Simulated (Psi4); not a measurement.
# C2H3BFN (SMILES FB1C=NC1): PBE/def2-SVP

What is the vertical ionisation energy of C2H3BFN at PBE/def2-SVP? 

Program for the calculation: Psi4 1.11.

## (1) The structure to begin with

C2H3BFN: 8 atoms, total charge 0, spin state singlet. As SMILES, `FB1C=NC1`. Geometry: relaxed at PBE0-D4/def2-TZVP.

Bond lengths: F1–B2 1.312 Å, B2–C3 1.553 Å, C3–N4 1.291 Å, B2–C5 1.580 Å, N4–C5 1.510 Å, C3–H6 1.087 Å, C5–H7 1.093 Å, C5–H8 1.090 Å. Some angles: F1–B2–C3 135.6°, F1–B2–C5 135.3°, C3–B2–C5 86.1°, B2–C3–N4 90.7°, C3–N4–C5 99.2°, B2–C5–N4 82.2°, B2–C3–H6 145.8°, N4–C3–H6 122.6°, B2–C5–H7 120.5°, B2–C5–H8 118.9°.

## (2) Energy and forces at PBE/def2-SVP

Input file job.json:

```json
{
 "schema_name": "qcschema_input",
 "schema_version": 1,
 "molecule": {
  "schema_name": "qcschema_molecule",
  "schema_version": 2,
  "symbols": ["F", "B", "C", "N", "C", "H", "H", "H"],
  "geometry": [0.40288961, -1.90352113, 3.6252506, -0.0455424, -0.57598852, 1.58018899, 0.60282263, 2.13255593, 0.65346729, 0.57428777, 1.37685445, -1.66522666, -0.57013037, -1.21055856, -1.28936013, 1.2406052, 4.00792014, 1.19789739, 0.48584859, -2.70741062, -2.24159313, -2.51635931, -1.22775506, -1.96588209],
  "molecular_charge": 0,
  "molecular_multiplicity": 1,
  "fix_symmetry": "c1",
  "fix_com": true,
  "fix_orientation": true
 },
 "driver": "gradient",
 "model": {
  "method": "pbe",
  "basis": "def2-SVP"
 },
 "keywords": {
  "puream": true,
  "e_convergence": 1e-09,
  "d_convergence": 1e-08,
  "scf_type": "pk",
  "dft_radial_points": 99,
  "dft_spherical_points": 590
 }
}
```

The run is started by

```bash
$ psi4 --qcschema job.json -n 1 --memory 2200MB
```

stdout (excerpt; [...] marks lines left out):

```text
[...]
  Running in c1 symmetry.
[...]
  Nuclear repulsion =  145.302480544955358
[...]
  Multiplicity = 1
[...]
  Nalpha       = 18
  Nbeta        = 18
[...]
    Number of basis functions: 85
[...]
   @RKS iter   1:  -256.63876784246963   -2.03859e-02   8.97434e-03 ADIIS/DIIS
[...]
   @RKS iter  13:  -256.96385684053615   -4.43379e-12   4.84392e-09 DIIS
[...]
    Orbital Energies [Eh]
    ---------------------
    Doubly Occupied:
       1A    -24.287316     2A    -14.021293     3A     -9.929027
       4A     -9.911539     5A     -6.578412     6A     -1.107330
       7A     -0.872387     8A     -0.619792     9A     -0.518905
      10A     -0.482546    11A     -0.457047    12A     -0.425497
      13A     -0.415569    14A     -0.392938    15A     -0.368701
      16A     -0.289960    17A     -0.274747    18A     -0.219076
[...]
  @RKS Final Energy:  -256.96385684053615
   => Energetics <=
    Nuclear Repulsion Energy =            145.3024805449553583
    One-Electron Energy =                -638.5606377752266098
    Two-Electron Energy =                 269.3572633192106309
    DFT Exchange-Correlation Energy =     -33.0629629294755247
    Empirical Dispersion Energy =           0.0000000000000000
    VV10 Nonlocal Energy =                  0.0000000000000000
    Total Energy =                       -256.9638568405361525
[...]
 Multipole Moments:
 ------------------------------------------------------------------------------------
     Multipole            Electronic (a.u.)      Nuclear  (a.u.)        Total (a.u.)
 ------------------------------------------------------------------------------------
 L = 1.  Multiply by 2.5417464519 to convert [e a0] to [Debye]
 Dipole X            :         -7.0180289            6.8245569           -0.1934720
 Dipole Y            :          4.7323439           -4.7689129           -0.0365690
 Dipole Z            :        -21.8947194           22.0466789            0.1519595
 Magnitude           :                                                    0.2487175
[...]
  -Total Gradient:
     Atom            X                  Y                   Z
    ------   -----------------  -----------------  -----------------
       1       -0.003620430707     0.007672849018    -0.010384482680
       2        0.004722944462    -0.003274230811     0.001855887405
       3        0.002147734622    -0.001821083593    -0.015662369852
       4       -0.003088716144     0.002071845720     0.021653934605
       5       -0.001967753955    -0.001842304271    -0.003771781740
       6       -0.003861750253    -0.012137754522    -0.003505619901
       7       -0.005255675485     0.008791510339     0.005757473834
       8        0.010926642866     0.000543721263     0.004070842045
[...]
```

The result, in JSON:

```text
{
 "driver": "gradient",
 "model": {
  "method": "pbe",
  "basis": "def2-SVP"
 },
 "success": true,
 "return_result": [-0.0036204307065604846, 0.007672849018029559, -0.010384482679662133, 0.0047229444623502065, -0.003274230811287304, 0.0018558874051634797, 0.002147734621598868, -0.0018210835926939367, -0.015662369852411206, -0.0030887161435498994, 0.0020718457198394685, 0.021653934604704106, -0.001967753955320859, -0.0018423042709717757, -0.0037717817404728723, -0.003861750253081525, -0.012137754521980681, -0.0035056199007786892, -0.005255675485382527, 0.008791510338814978, 0.005757473833959109, 0.010926642865916297, 0.0005437212632950592, 0.004070842044985312],
 "properties": {
  "calcinfo_nbasis": 85,
  "calcinfo_nmo": 85,
  "calcinfo_nalpha": 18,
  "calcinfo_nbeta": 18,
  "calcinfo_natom": 8,
  "nuclear_repulsion_energy": 145.30248054495536,
  "return_energy": -256.96385684053615,
  "return_gradient": [-0.0036204307065604846, 0.007672849018029559, -0.010384482679662133, 0.0047229444623502065, -0.003274230811287304, 0.0018558874051634797, 0.002147734621598868, -0.0018210835926939367, -0.015662369852411206, -0.0030887161435498994, 0.0020718457198394685, 0.021653934604704106, -0.001967753955320859, -0.0018423042709717757, -0.0037717817404728723, -0.003861750253081525, -0.012137754521980681, -0.0035056199007786892, -0.005255675485382527, 0.008791510338814978, 0.005757473833959109, 0.010926642865916297, 0.0005437212632950592, 0.004070842044985312],
  "scf_one_electron_energy": -638.5606377752266,
  "scf_two_electron_energy": 269.35726331921063,
  "scf_xc_energy": -33.062962929475525,
  "scf_dipole_moment": [-0.19347202517182627, -0.03656903902205322, 0.15195950363585453],
  "scf_total_energy": -256.96385684053615,
  "scf_total_gradient": [-0.0036204307065604846, 0.007672849018029559, -0.010384482679662133, 0.0047229444623502065, -0.003274230811287304, 0.0018558874051634797, 0.002147734621598868, -0.0018210835926939367, -0.015662369852411206, -0.0030887161435498994, 0.0020718457198394685, 0.021653934604704106, -0.001967753955320859, -0.0018423042709717757, -0.0037717817404728723, -0.003861750253081525, -0.012137754521980681, -0.0035056199007786892, -0.005255675485382527, 0.008791510338814978, 0.005757473833959109, 0.010926642865916297, 0.0005437212632950592, 0.004070842044985312],
  "scf_iterations": 13
 }
}
```

Wall time 24 s (1 thread of Intel Xeon Platinum 8375C at 2.90GHz (Ice Lake), shared host); peak memory 1.2 GiB.

## (3) The doublet cation, same level

Input file job.in:

```
memory 2.2 GB

molecule m {
  1 2
  F      0.213200    -1.007300     1.918400
  B     -0.024100    -0.304800     0.836200
  C      0.319000     1.128500     0.345800
  N      0.303900     0.728600    -0.881200
  C     -0.301700    -0.640600    -0.682300
  H      0.656500     2.120900     0.633900
  H      0.257100    -1.432700    -1.186200
  H     -1.331600    -0.649700    -1.040300
  symmetry c1
}

set globals {
  reference uks
  puream true
  e_convergence 1e-09
  d_convergence 1e-08
  scf_type pk
  dft_radial_points 99
  dft_spherical_points 590
  maxiter 100
}

e = gradient("pbe/def2-SVP")
```

The run is started by

```bash
$ psi4 -i job.in -o job.out -n 1
```

job.out (excerpt; [...] marks lines left out):

```text
[...]
  Running in c1 symmetry.
[...]
  Nuclear repulsion =  145.302480494240513
[...]
  Multiplicity = 2
[...]
  Nalpha       = 18
  Nbeta        = 17
[...]
    Number of basis functions: 85
[...]
   @UKS iter   1:  -256.39306476241097    2.25317e-01   7.72314e-03 DIIS/ADIIS
[...]
   @UKS iter  16:  -256.60689184531202   -1.70530e-12   8.53340e-09 DIIS
[...]
   @S^2 Observed:                7.553745553E-01
[...]
  @UKS Final Energy:  -256.60689184531202
   => Energetics <=
    Nuclear Repulsion Energy =            145.3024804942405126
    One-Electron Energy =                -628.9373818965198097
    Two-Electron Energy =                 259.7362206742351418
    DFT Exchange-Correlation Energy =     -32.7082111172678722
    Empirical Dispersion Energy =           0.0000000000000000
    VV10 Nonlocal Energy =                  0.0000000000000000
    Total Energy =                       -256.6068918453120205
  UHF NO Occupations:
  HONO-2 :   16  A 1.9994922
  HONO-1 :   17  A 1.9981361
[...]
 Multipole Moments:
 ------------------------------------------------------------------------------------
     Multipole            Electronic (a.u.)      Nuclear  (a.u.)        Total (a.u.)
 ------------------------------------------------------------------------------------
 L = 1.  Multiply by 2.5417464519 to convert [e a0] to [Debye]
 Dipole X            :          0.4515955           -0.6714293           -0.2198338
 Dipole Y            :         -0.5811902            1.3570595            0.7758692
 Dipole Z            :          3.5906415           -4.4530754           -0.8624339
 Magnitude           :                                                    1.1807168
[...]
  -Total Gradient:
     Atom            X                  Y                   Z
    ------   -----------------  -----------------  -----------------
       1        0.006629680533    -0.012423506331     0.012396952639
       2       -0.005563011287     0.025631185763    -0.005264974966
       3       -0.029476482449    -0.060618355685     0.021495293019
       4        0.015528879385     0.024911885180    -0.061640279981
       5        0.006770796759     0.027735454792     0.036078077908
       6       -0.001360842501    -0.015012304866    -0.010244984984
       7       -0.006222920237     0.007645648009     0.005115334846
       8        0.013696706122     0.002134790574     0.002078360371
[...]
```

Run time: 39 s. Hardware: 1 thread of Intel Xeon Platinum 8375C at 2.90GHz (Ice Lake), shared host; peak memory 1.2 GiB.

## (4) What came out

At PBE/def2-SVP:

| quantity | value |
| --- | --- |
| singlet C2H3BFN: total energy | -256.96386 Eh |
| singlet C2H3BFN: dipole moment | 0.63 D |
| singlet C2H3BFN: HOMO energy | -5.96 eV |
| singlet C2H3BFN: LUMO energy | -2.73 eV |
| singlet C2H3BFN: HOMO–LUMO gap | 3.23 eV |
| singlet C2H3BFN: largest force on an atom | 1.130 eV/Å |
| doublet cation: total energy | -256.60689 Eh |
| doublet cation: HOMO energy (highest over α and β) | -14.36 eV |
| doublet cation: LUMO energy (lowest over α and β) | -13.39 eV |
| doublet cation: ⟨S²⟩ | 0.755 |
| doublet cation: largest force on an atom | 3.638 eV/Å |
| vertical ionisation energy (to the doublet cation) | 9.714 eV |

In words: Removing an electron at fixed nuclei costs 9.71 eV (224 kcal/mol). The largest force (singlet C2H3BFN) is 1.13 eV/Å: the shape isn't a stationary point for this species at this level. −ε(HOMO) before ionisation, 5.96 eV, is 3.75 eV below this ionisation energy.
